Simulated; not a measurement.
# K3Zn: which structure is lowest, part 2 of 3

Which of 2 starting structures gives the lowest energy for K3Zn? Each is relaxed alike.

DFT PBE, scalar-relativistic, plane waves, PAW. Earlier steps stand in the parts before.

### 5 Probe: one point at the start (candidate B)

The input, input.yaml:

```yaml
crystal:
  lattice:
    - [7.3898855784, 0.0, 0.0]
    - [0.0, 7.3898855784, 0.0]
    - [0.0, 0.0, 7.3898855784]
  atoms:
    - { symbol: K, position: [0.0, 0.5, 0.25] }
    - { symbol: K, position: [0.0, 0.5, 0.75] }
    - { symbol: K, position: [0.25, 0.0, 0.5] }
    - { symbol: K, position: [0.75, 0.0, 0.5] }
    - { symbol: K, position: [0.5, 0.75, 0.0] }
    - { symbol: K, position: [0.5, 0.25, 0.0] }
    - { symbol: Zn, position: [0.0, 0.0, 0.0] }
    - { symbol: Zn, position: [0.5, 0.5, 0.5] }
basis:
  ecutwfc: 420
kpoints:
  mp_grid: { grid: [4, 4, 4] }
hamiltonian:
  xc: pbe
scf:
  occupations: { method: gaussian, width: 0.1 }
  lower_state_search: "off"
output:
  forces: true
  stress: true
  eigenvalues: true
```

Run with:

```bash
> dft run input.yaml --threads 1 --pin off --max-ram 2560MiB --backend cpu --events-out ev --progress --plain --runs-dir out
```

Output, cut to the lines that bear on the results:

```text
[...]
SCF converged after 10 iterations
Free energy (F): -15863.530209 eV
[...]
E sigma→0 (E₀):  -15863.518690 eV
Entropy (-TS):   -0.023038 eV (-2.880 meV/atom)
Fermi energy:    3.020880 eV
[...]
--- Forces (eV/Å), atoms counted from 1 ---
  atom   1  K      0.00000000     0.00000000     0.00000000
  atom   2  K      0.00000000     0.00000000     0.00000000
  atom   3  K     -0.00000000     0.00000000     0.00000000
[...]
  atom   5  K     -0.00000000     0.00000000     0.00000000
  atom   6  K      0.00000000    -0.00000000     0.00000000
  atom   7  Zn     0.00000000    -0.00000000    -0.00000000
  atom   8  Zn     0.00000000    -0.00000000     0.00000000
[...]
--- Stress (GPa, compression-positive) ---
        0.105663      -0.000000       0.000000
       -0.000000       0.105663      -0.000000
        0.000000       0.000000       0.105663
  P = ⅓ Tr σ = 0.1057 GPa (1.057 kbar)
--- Band table (eV; the first three rows and the last of 10) ---
[...]
```

Wall time 14 s (1 thread of Intel Xeon Platinum 8488C (Sapphire Rapids), shared host); peak memory 0.59 GiB.

Read-out: pressure 0.1 GPa, largest force 0.00 eV/Å, gap on this mesh none (metal). The gap decides the next run's mesh: 6×6×6 points.

### 6 Relaxing cell and atoms (candidate B)

input.yaml, as its differences from that of step 5:

```diff
@@ -17,3 +17,3 @@
 kpoints:
-  mp_grid: { grid: [4, 4, 4] }
+  mp_grid: { grid: [6, 6, 6] }
 hamiltonian:
@@ -22,3 +22,2 @@
   occupations: { method: gaussian, width: 0.1 }
-  lower_state_search: "off"
 output:
@@ -27 +26,6 @@
   eigenvalues: true
+relax:
+  adjacent_minimum: "off"
+  f_tol: 0.01
+  max_steps: 80
+  cell: { stress_tol: 0.05 }
```

Run with:

```bash
> dft run input.yaml --threads 1 --pin off --max-ram 2560MiB --backend cpu --events-out ev --progress --plain --runs-dir out
```

Output:

```text
Warning: RAYON_NUM_THREADS=1 ignored (pool sized by the plan → 1); use --threads N
[... 9 set-up lines as earlier in the session ...]
Crystal: 8 atoms, lattice volume = 403.565 Å³
Basis set: ecut = 420 eV, 7881 PW (Γ), exchange–correlation on 100×100×100 points (8 copies of the dense FFT grid, shifted against one another)
Bands: 47, of which v1, the nominal top of the filled ones, is band 39 counted from 1 (38 counted from 0)
Symmetry: 48 space group operations
Space group: Pm-3n (ITA 223), of the structure as read, at distance tolerance 7.4e-5 Å
k-points: 20 of 216
[... 8 set-up lines as earlier in the session ...]
SCF iter   1: F=—  HF=-15863.502361 eV  |F-HF|=—  |Δ(HF+E_count)|=         —  Δρ=9.86e-4  dr2=7.14e-3  ethr=1.77e-3  ⟨swp⟩=11.7  Hψ=4917  notcnv=0
preconditioner: auto → Kerker (q_TF=auto, 2.075 Å⁻¹)  [metal: Δε(μ)=0.023 eV  Ē_g=6.521 eV  σ=0.100 eV  W_gap=0.13  n_scr=56 (ndim 8)  ℏωp=10.1 eV  f_vac=0.000  D(μ)=7.44/eV (n_scr^D=32)]
SCF iter   2: F=—  HF=-15863.502882 eV  |F-HF|=—  |Δ(HF+E_count)|=   5.21e-4  Δρ=7.53e-4  dr2=2.98e-3  ethr=9.15e-6  ⟨swp⟩=2.1  Hψ=1414  notcnv=0
SCF iter   3: F=—  HF=-15863.503760 eV  |F-HF|=—  |Δ(HF+E_count)|=   8.79e-4  Δρ=5.95e-4  dr2=1.34e-3  ethr=3.82e-6  ⟨swp⟩=2.0  Hψ=1215  notcnv=0
SCF iter   4: F=—  HF=-15863.503258 eV  |F-HF|=—  |Δ(HF+E_count)|=   5.02e-4  Δρ=1.07e-4  dr2=9.23e-5  ethr=1.72e-6  ⟨swp⟩=2.0  Hψ=1213  notcnv=0
SCF iter   5: F=—  HF=-15863.502758 eV  |F-HF|=—  |Δ(HF+E_count)|=   5.00e-4  Δρ=6.12e-5  dr2=3.87e-5  ethr=1.18e-7  ⟨swp⟩=2.0  Hψ=1013  notcnv=0
SCF iter   6: F=—  HF=-15863.502779 eV  |F-HF|=—  |Δ(HF+E_count)|=   2.09e-5  Δρ=1.82e-5  dr2=4.78e-6  ethr=4.96e-8  ⟨swp⟩=2.0  Hψ=1017  notcnv=0
SCF iter   7: F=—  HF=-15863.502779 eV  |F-HF|=—  |Δ(HF+E_count)|=   8.71e-8  Δρ=1.23e-5  dr2=1.90e-6  ethr=6.13e-9  ⟨swp⟩=2.0  Hψ=1165  notcnv=0
SCF iter   8: F=—  HF=-15863.502779 eV  |F-HF|=—  |Δ(HF+E_count)|=   1.31e-7  Δρ=5.48e-6  dr2=4.52e-7  ethr=2.44e-9  ⟨swp⟩=2.0  Hψ=999  notcnv=0
SCF iter   9: F=—  HF=-15863.502779 eV  |F-HF|=—  |Δ(HF+E_count)|=   3.43e-8  Δρ=3.53e-6  dr2=2.16e-7  ethr=5.79e-10  ⟨swp⟩=1.1  Hψ=908  notcnv=0
SCF iter  10: F=-15863.502779 eV  HF=-15863.502779 eV  |F-HF|=5.71e-10  |Δ(HF+E_count)|=   3.52e-8  Δρ=8.10e-7  dr2=3.88e-9  ethr=1.28e-10  ⟨swp⟩=9.1  Hψ=3630  notcnv=0
SCF 1 converged in 10 iterations: F = -15863.502779 eV  dr2 = 3.88e-9
relax step   1: F+E_penalty+E_count = -15863.50277896 eV  Δ(F+E_penalty+E_count) = +0.000e0 eV  max|allowed force component| = 6.983e-18 eV/Å  Δτ_max = 0.0000 Å  P = +0.117 GPa  Ω = 403.565 Å³  (10 SCF iters, dr2 threshold 1.00e-7 eV, accepted)
Crystal: 8 atoms, lattice volume = 405.128 Å³
[... 2 set-up lines as earlier in the session ...]
iter 1 solved again at ethr=5.17e-8 eV; its pass at ethr=3.10e-3 eV (dr2=4.03e-5 eV) is discarded
SCF iter   1: F=—  HF=-15863.504361 eV  |F-HF|=—  |Δ(HF+E_count)|=         —  Δρ=1.06e-4  dr2=7.27e-5  ethr=5.17e-8  ⟨swp⟩=2.7  Hψ=4178  notcnv=0
preconditioner: auto → Kerker (q_TF=auto, 2.073 Å⁻¹)  [metal: Δε(μ)=0.022 eV  Ē_g=6.464 eV  σ=0.100 eV  W_gap=0.12  n_scr=56 (ndim 8)  ℏωp=10.1 eV  f_vac=0.000  D(μ)=7.42/eV (n_scr^D=32)]
SCF iter   2: F=—  HF=-15863.504284 eV  |F-HF|=—  |Δ(HF+E_count)|=   7.64e-5  Δρ=4.45e-5  dr2=1.20e-5  ethr=5.17e-8  ⟨swp⟩=2.0  Hψ=1246  notcnv=0
SCF iter   3: F=—  HF=-15863.503781 eV  |F-HF|=—  |Δ(HF+E_count)|=   5.03e-4  Δρ=2.77e-5  dr2=8.44e-6  ethr=1.54e-8  ⟨swp⟩=2.0  Hψ=1140  notcnv=0
SCF iter   4: F=—  HF=-15863.503779 eV  |F-HF|=—  |Δ(HF+E_count)|=   2.22e-6  Δρ=1.03e-5  dr2=3.97e-7  ethr=1.08e-8  ⟨swp⟩=2.0  Hψ=1248  notcnv=0
SCF iter   5: F=—  HF=-15863.503779 eV  |F-HF|=—  |Δ(HF+E_count)|=   2.05e-7  Δρ=2.17e-6  dr2=4.45e-8  ethr=5.09e-10  ⟨swp⟩=2.0  Hψ=1252  notcnv=0
SCF iter   6: F=-15863.503779 eV  HF=-15863.503779 eV  |F-HF|=7.26e-10  |Δ(HF+E_count)|=   1.73e-8  Δρ=1.01e-6  dr2=1.27e-8  ethr=4.42e-11  ⟨swp⟩=4.0  Hψ=2661  notcnv=0
SCF 2 converged in 6 iterations: F = -15863.503779 eV  dr2 = 1.27e-8
relax step   2: F+E_penalty+E_count = -15863.50377885 eV  Δ(F+E_penalty+E_count) = -9.999e-4 eV  max|allowed force component| = 1.393e-17 eV/Å  Δτ_max = 0.0000 Å  P = +0.099 GPa  Ω = 405.128 Å³  energy of the carried Pulay correction = -5.659e-5 eV  (6 SCF iters, dr2 threshold 3.45e-8 eV, accepted)
Crystal: 8 atoms, lattice volume = 413.788 Å³
Basis set: ecut = 420 eV, 8217 PW (Γ), exchange–correlation on 100×100×100 points (8 copies of the dense FFT grid, shifted against one another)
iter 1 solved again at ethr=2.69e-6 eV; its pass at ethr=3.10e-3 eV (dr2=2.10e-3 eV) is discarded
SCF iter   1: F=—  HF=-15863.507491 eV  |F-HF|=—  |Δ(HF+E_count)|=         —  Δρ=5.65e-4  dr2=2.18e-3  ethr=2.69e-6  ⟨swp⟩=2.1  Hψ=4769  notcnv=0
preconditioner: auto → Kerker (q_TF=auto, 2.066 Å⁻¹)  [metal: Δε(μ)=0.019 eV  Ē_g=6.491 eV  σ=0.100 eV  W_gap=0.11  n_scr=80 (ndim 8)  ℏωp=10.0 eV  f_vac=0.000  D(μ)=7.44/eV (n_scr^D=32)]
SCF iter   2: F=—  HF=-15863.506971 eV  |F-HF|=—  |Δ(HF+E_count)|=   5.20e-4  Δρ=2.43e-4  dr2=3.73e-4  ethr=2.69e-6  ⟨swp⟩=2.0  Hψ=1215  notcnv=0
SCF iter   3: F=—  HF=-15863.506839 eV  |F-HF|=—  |Δ(HF+E_count)|=   1.33e-4  Δρ=1.49e-4  dr2=2.56e-4  ethr=4.79e-7  ⟨swp⟩=2.0  Hψ=1161  notcnv=0
SCF iter   4: F=—  HF=-15863.506770 eV  |F-HF|=—  |Δ(HF+E_count)|=   6.86e-5  Δρ=5.56e-5  dr2=1.17e-5  ethr=3.29e-7  ⟨swp⟩=2.0  Hψ=1248  notcnv=0
SCF iter   5: F=—  HF=-15863.506208 eV  |F-HF|=—  |Δ(HF+E_count)|=   5.62e-4  Δρ=1.33e-5  dr2=1.38e-6  ethr=1.50e-8  ⟨swp⟩=2.0  Hψ=1254  notcnv=0
SCF iter   6: F=—  HF=-15863.506209 eV  |F-HF|=—  |Δ(HF+E_count)|=   4.95e-7  Δρ=5.69e-6  dr2=4.25e-7  ethr=1.77e-9  ⟨swp⟩=2.0  Hψ=1027  notcnv=0
SCF iter   7: F=—  HF=-15863.506209 eV  |F-HF|=—  |Δ(HF+E_count)|=   9.01e-8  Δρ=1.73e-6  dr2=2.83e-8  ethr=5.45e-10  ⟨swp⟩=2.0  Hψ=1048  notcnv=0
SCF iter   8: F=-15863.506209 eV  HF=-15863.506209 eV  |F-HF|=1.00e-9  |Δ(HF+E_count)|=   1.01e-9  Δρ=4.43e-7  dr2=1.67e-9  ethr=3.15e-11  ⟨swp⟩=5.2  Hψ=2943  notcnv=0
SCF 3 converged in 8 iterations: F = -15863.506209 eV  dr2 = 1.67e-9
relax step   3: F+E_penalty+E_count = -15863.50620877 eV  Δ(F+E_penalty+E_count) = -2.430e-3 eV  max|allowed force component| = 2.602e-17 eV/Å  Δτ_max = 0.0000 Å  P = +0.004 GPa  Ω = 413.788 Å³  energy of the carried Pulay correction = -3.661e-4 eV  (8 SCF iters, dr2 threshold 2.46e-8 eV, accepted)
[... 1 set-up line as earlier in the session ...]
iter 1 solved again at ethr=1.23e-7 eV; its pass at ethr=3.10e-3 eV (dr2=9.57e-5 eV) is discarded
SCF iter   1: F=—  HF=-15863.504371 eV  |F-HF|=—  |Δ(HF+E_count)|=         —  Δρ=1.54e-4  dr2=2.30e-6  ethr=1.23e-7  ⟨swp⟩=4.2  Hψ=7190  notcnv=0
preconditioner: auto → Kerker (q_TF=auto, 2.066 Å⁻¹)  [metal: Δε(μ)=0.019 eV  Ē_g=6.441 eV  σ=0.100 eV  W_gap=0.11  n_scr=80 (ndim 8)  ℏωp=10.0 eV  f_vac=0.000  D(μ)=7.42/eV (n_scr^D=32)]
SCF iter   2: F=—  HF=-15863.505882 eV  |F-HF|=—  |Δ(HF+E_count)|=   1.51e-3  Δρ=7.97e-5  dr2=1.30e-6  ethr=2.95e-9  ⟨swp⟩=2.0  Hψ=1549  notcnv=0
SCF iter   3: F=—  HF=-15863.506493 eV  |F-HF|=—  |Δ(HF+E_count)|=   6.11e-4  Δρ=2.55e-5  dr2=7.09e-8  ethr=1.67e-9  ⟨swp⟩=2.0  Hψ=1250  notcnv=0
SCF iter   4: F=—  HF=-15863.506566 eV  |F-HF|=—  |Δ(HF+E_count)|=   7.26e-5  Δρ=8.58e-7  dr2=2.28e-9  ethr=9.09e-11  ⟨swp⟩=2.0  Hψ=1614  notcnv=0
SCF iter   5: F=—  HF=-15863.506566 eV  |F-HF|=—  |Δ(HF+E_count)|=   5.55e-9  Δρ=6.09e-7  dr2=7.35e-10  ethr=2.92e-12  ⟨swp⟩=2.0  Hψ=1248  notcnv=0
SCF iter   6: F=—  HF=-15863.506566 eV  |F-HF|=—  |Δ(HF+E_count)|=   2.89e-8  Δρ=3.14e-7  dr2=4.44e-10  ethr=1.00e-12  ⟨swp⟩=2.0  Hψ=1246  notcnv=0
SCF iter   7: F=—  HF=-15863.506566 eV  |F-HF|=—  |Δ(HF+E_count)|=   2.94e-9  Δρ=3.44e-7  dr2=2.95e-10  ethr=1.00e-12  ⟨swp⟩=2.0  Hψ=1221  notcnv=0
SCF iter   8: F=-15863.506566 eV  HF=-15863.506566 eV  |F-HF|=0.00e0  |Δ(HF+E_count)|=  7.28e-12  Δρ=1.55e-7  dr2=7.64e-11  ethr=1.00e-12  ⟨swp⟩=6.2  Hψ=3437  notcnv=0
SCF 4 converged in 8 iterations: F = -15863.506566 eV  dr2 = 7.64e-11
relax step   4: F+E_penalty+E_count = -15863.50656609 eV  Δ(F+E_penalty+E_count) = -3.573e-4 eV  max|allowed force component| = 2.096e-17 eV/Å  Δτ_max = 0.0000 Å  P = +0.004 GPa  Ω = 413.788 Å³  stress off target by 3.88e-3 GPa  SCF on the basis re-selected at this cell (its energy is not comparable with the rows above)  (8 SCF iters)
basis re-selected at this cell: Δ(F+E_penalty+E_count) = -3.573e-4 eV, ΔP = -0.000 GPa vs the last step (what re-selecting the basis moved, of the pressure what is left beyond the Pulay correction that the steps carried, after the strain that the cell walked since its last selection, with what the two solves' SCF thresholds leave and, on support functions, any second-order correction that the steps lacked; it is no measure of the basis error at this ecutwfc). This SCF's stress stands 3.88e-3 GPa from its target on what of the cell is left free (relax.cell.stress_tol is 5.00e-2 GPa) and its largest allowed force component is 2.10e-17 eV/Å (relax.f_tol is 1.00e-2 eV/Å): within both
SCF converged after 8 iterations
Free energy (F): -15863.506566 eV
Harris-Foulkes:  -15863.506566 eV  (|F-HF|=0.00e0)
Internal energy: -15863.469467 eV  (E = F + TS)
E sigma→0 (E₀):  -15863.488017 eV
Entropy (-TS):   -0.037099 eV (-4.637 meV/atom)
Fermi energy:    2.901969 eV
--- Per-component energies (eV) ---
  E_band       = -876.402184
  E_kinetic    = 1773.332230
  E_local      = -8584.074736  (includes V_loc(G=0)·N_el)
  E_nonlocal   = 1302.685581
  E_hartree    = 3336.556517
  E_xc         = -1075.207192
  E_vxc        = -1079.166826  (∫ρ·V_xc dr)
  E_paw        = -8343.699424  (= ΣΔE_a)
  E_vpaw       = -962.290392  (= ΣTr[D̂ρ^β])
  E_aug_tail   = -0.000747  (compensation charges beyond the density's cutoff)
  E_ewald      = -4273.061695
  E_smearing   = -0.037099  (= −TS)
  E_closure    = 0.000000  (closes the sum)
  Σ components = -15863.506566   (vs F -15863.506566, Δ=0.00e0)
--- Forces (eV/Å), atoms counted from 1 ---
  atom   1  K      0.00000000     0.00000000    -0.00000000
  atom   2  K     -0.00000000    -0.00000000     0.00000000
  atom   3  K      0.00000000     0.00000000    -0.00000000
  atom   4  K     -0.00000000    -0.00000000     0.00000000
  atom   5  K     -0.00000000    -0.00000000     0.00000000
  atom   6  K      0.00000000     0.00000000    -0.00000000
  atom   7  Zn    -0.00000000     0.00000000    -0.00000000
  atom   8  Zn    -0.00000000     0.00000000    -0.00000000
  max |Σ_I F_I| component: 4.45e-18 eV/Å
--- Stress (GPa, compression-positive) ---
        0.003876       0.000000       0.000000
        0.000000       0.003876      -0.000000
        0.000000      -0.000000       0.003876
  P = ⅓ Tr σ = 0.0039 GPa (0.039 kbar)
--- Band table (eV; the first three rows and the last of 20) ---
  k-point 0: bands = ["-29.1696", "-29.1638", "-29.1638", "-29.1407", "-29.1407", "-29.1407", "-12.8636", "-12.8636", "-12.8373", "-12.6671", "-12.6671", "-12.6671", "-12.6072", "-12.6072", "-12.6072", "-12.6060", "-12.6060", "-12.6060", "-12.5898", "-12.5898", "-12.5898", "-12.5503", "-12.5503", "-12.5503", "-4.1154", "-4.1154", "-4.1139", "-4.1139", "-4.1124", "-4.1124", "-4.1124", "-4.1108", "-4.1108", "-4.1108", "-1.0613", "-0.4089", "2.7806", "2.7806", "2.7806", "3.0116", "3.3801", "3.3801", "3.8129", "3.8129", "3.8129", "4.7684", "4.7684"]
  k-point 1: bands = ["-29.1688", "-29.1641", "-29.1626", "-29.1423", "-29.1407", "-29.1407", "-12.8627", "-12.8550", "-12.8278", "-12.6664", "-12.6664", "-12.6626", "-12.6132", "-12.6132", "-12.6101", "-12.6060", "-12.5992", "-12.5992", "-12.5913", "-12.5913", "-12.5910", "-12.5712", "-12.5504", "-12.5504", "-4.1153", "-4.1152", "-4.1140", "-4.1140", "-4.1124", "-4.1124", "-4.1123", "-4.1110", "-4.1110", "-4.1109", "-1.0083", "-0.4335", "2.4459", "2.7066", "2.8341", "2.8341", "3.4596", "3.7405", "3.7405", "3.8587", "4.2091", "4.6719", "4.6925"]
  k-point 2: bands = ["-29.1674", "-29.1649", "-29.1588", "-29.1468", "-29.1407", "-29.1407", "-12.8603", "-12.8532", "-12.7792", "-12.6652", "-12.6652", "-12.6507", "-12.6305", "-12.6184", "-12.6168", "-12.6168", "-12.6028", "-12.5958", "-12.5958", "-12.5942", "-12.5921", "-12.5921", "-12.5506", "-12.5506", "-4.1149", "-4.1149", "-4.1141", "-4.1141", "-4.1123", "-4.1123", "-4.1120", "-4.1114", "-4.1114", "-4.1112", "-0.8651", "-0.5211", "2.1397", "2.3140", "2.9836", "2.9836", "3.5348", "3.5348", "3.7035", "4.4065", "4.5799", "4.6673", "4.6673"]
  k-point 19: bands = ["-29.1532", "-29.1532", "-29.1532", "-29.1532", "-29.1532", "-29.1532", "-12.7092", "-12.7092", "-12.7092", "-12.7092", "-12.7092", "-12.7092", "-12.6534", "-12.6534", "-12.6140", "-12.6140", "-12.6140", "-12.6140", "-12.6140", "-12.6140", "-12.5996", "-12.5996", "-12.5996", "-12.5996", "-4.1140", "-4.1140", "-4.1140", "-4.1140", "-4.1124", "-4.1124", "-4.1124", "-4.1124", "-4.1124", "-4.1124", "-0.4969", "-0.4969", "2.3847", "2.3847", "2.3847", "2.3847", "2.3847", "2.3847", "5.2733", "5.2733", "5.2733", "5.2733", "5.2733"]
--- Relaxed structure (3 steps of the walk, 3 accepted, 1 SCFs on fresh bases) ---
  F+E_penalty+E_count = -15863.50656609 eV   max|allowed force component| = 2.096e-17 eV/Å   (the final SCF, on the basis selected at the relaxed cell)
  cell:  # Å, volume = 413.7875 Å³
    - [7.451764724806392, -1.749386366151739e-33, -1.6049416203226965e-35]
    - [-1.2358050476484764e-33, 7.451764724806392, 8.024708101613482e-35]
    - [4.975319023000359e-34, 8.024708101613482e-35, 7.451764724806392]
  atoms:
    - { symbol: K, position: [6.735321064475012e-34, 0.5, 0.25] }
    - { symbol: K, position: [2.239677500278873e-34, 0.5, 0.75] }
    - { symbol: K, position: [0.25, -1.7062270411215413e-34, 0.5] }
    - { symbol: K, position: [0.75, 7.697703699443328e-34, 0.5] }
    - { symbol: K, position: [0.5, 0.75, -1.0468795588424736e-35] }
    - { symbol: K, position: [0.5, 0.25, 5.278512654066345e-35] }
    - { symbol: Zn, position: [-8.714381546539615e-35, 1.8555388744734662e-34, -1.3997984376742957e-35] }
    - { symbol: Zn, position: [0.5, 0.5, 0.5] }
```

It took 1.9 min on 1 thread of Intel Xeon Platinum 8488C (Sapphire Rapids), shared host; peak memory 0.72 GiB.

Relaxation path:

| step | energy from step 1 (eV/cell) | largest force component (eV/Å) | pressure (GPa) | volume (Å³) |
| --- | --- | --- | --- | --- |
| 1 | 0.0000 | 0.0000 | 0.12 | 403.56 |
| 2 | -0.0010 | 0.0000 | 0.10 | 405.13 |
| 3 | -0.0034 | 0.0000 | 0.00 | 413.79 |
| 4 | -0.0038 | 0.0000 | 0.00 | 413.79 |

Step 1 is the start. Step 4 repeats the geometry before it on a plane-wave basis chosen anew for that cell, so its energy need not be comparable with the rows above.

|  | before | after | change |
| --- | --- | --- | --- |
| a (Å) | 7.390 | 7.452 | +0.8 % |
| b (Å) | 7.390 | 7.452 | +0.8 % |
| c (Å) | 7.390 | 7.452 | +0.8 % |
| volume (Å³/atom) | 50.45 | 51.72 | +2.5 % |
| shortest distance (Å) | 3.695 | 3.726 | +0.8 % |
| space group (0.01 Å) | Pm-3n | Pm-3n | same |

The run keeps the 48 symmetry operations of the start, so it could not have lowered the symmetry.

### 7 Reference for the rattle test (candidate B)

The input, input.yaml:

```yaml
crystal:
  lattice:
    - [7.4517647248, 0.0, 0.0]
    - [0.0, 7.4517647248, 0.0]
    - [0.0, 0.0, 7.4517647248]
  atoms:
    - { symbol: K, position: [0.0, 0.5, 0.25] }
    - { symbol: K, position: [0.0, 0.5, 0.75] }
    - { symbol: K, position: [0.25, 0.0, 0.5] }
    - { symbol: K, position: [0.75, 0.0, 0.5] }
    - { symbol: K, position: [0.5, 0.75, 1.0] }
    - { symbol: K, position: [0.5, 0.25, 0.0] }
    - { symbol: Zn, position: [1.0, 0.0, 0.0] }
    - { symbol: Zn, position: [0.5, 0.5, 0.5] }
basis:
  ecutwfc: 420
kpoints:
  mp_grid: { grid: [4, 4, 4] }
hamiltonian:
  xc: pbe
scf:
  occupations: { method: gaussian, width: 0.1 }
output:
  forces: true
  stress: true
  eigenvalues: true
```

Run with:

```bash
> dft run input.yaml --threads 1 --pin off --max-ram 2560MiB --backend cpu --events-out ev --progress --plain --runs-dir out
```

Output, cut to the lines that bear on the results:

```text
[...]
SCF converged after 10 iterations
Free energy (F): -15863.533236 eV
[...]
E sigma→0 (E₀):  -15863.521924 eV
Entropy (-TS):   -0.022624 eV (-2.828 meV/atom)
Fermi energy:    2.892177 eV
[...]
--- Forces (eV/Å), atoms counted from 1 ---
  atom   1  K     -0.00000000    -0.00000000     0.00000000
  atom   2  K     -0.00000000    -0.00000000    -0.00000000
  atom   3  K     -0.00000000     0.00000000     0.00000000
[...]
  atom   5  K     -0.00000000    -0.00000000    -0.00000000
  atom   6  K      0.00000000     0.00000000    -0.00000000
  atom   7  Zn     0.00000000     0.00000000    -0.00000000
  atom   8  Zn     0.00000000    -0.00000000    -0.00000000
[...]
--- Stress (GPa, compression-positive) ---
       -0.007991       0.000000       0.000000
       -0.000000      -0.007991       0.000000
        0.000000      -0.000000      -0.007991
  P = ⅓ Tr σ = -0.0080 GPa (-0.080 kbar)
--- Band table (eV; the first three rows and the last of 10) ---
[...]
```

Run time: 15 s. Hardware: 1 thread of Intel Xeon Platinum 8488C (Sapphire Rapids), shared host; peak memory 0.6 GiB.

(Continued in part 3 of 3.)
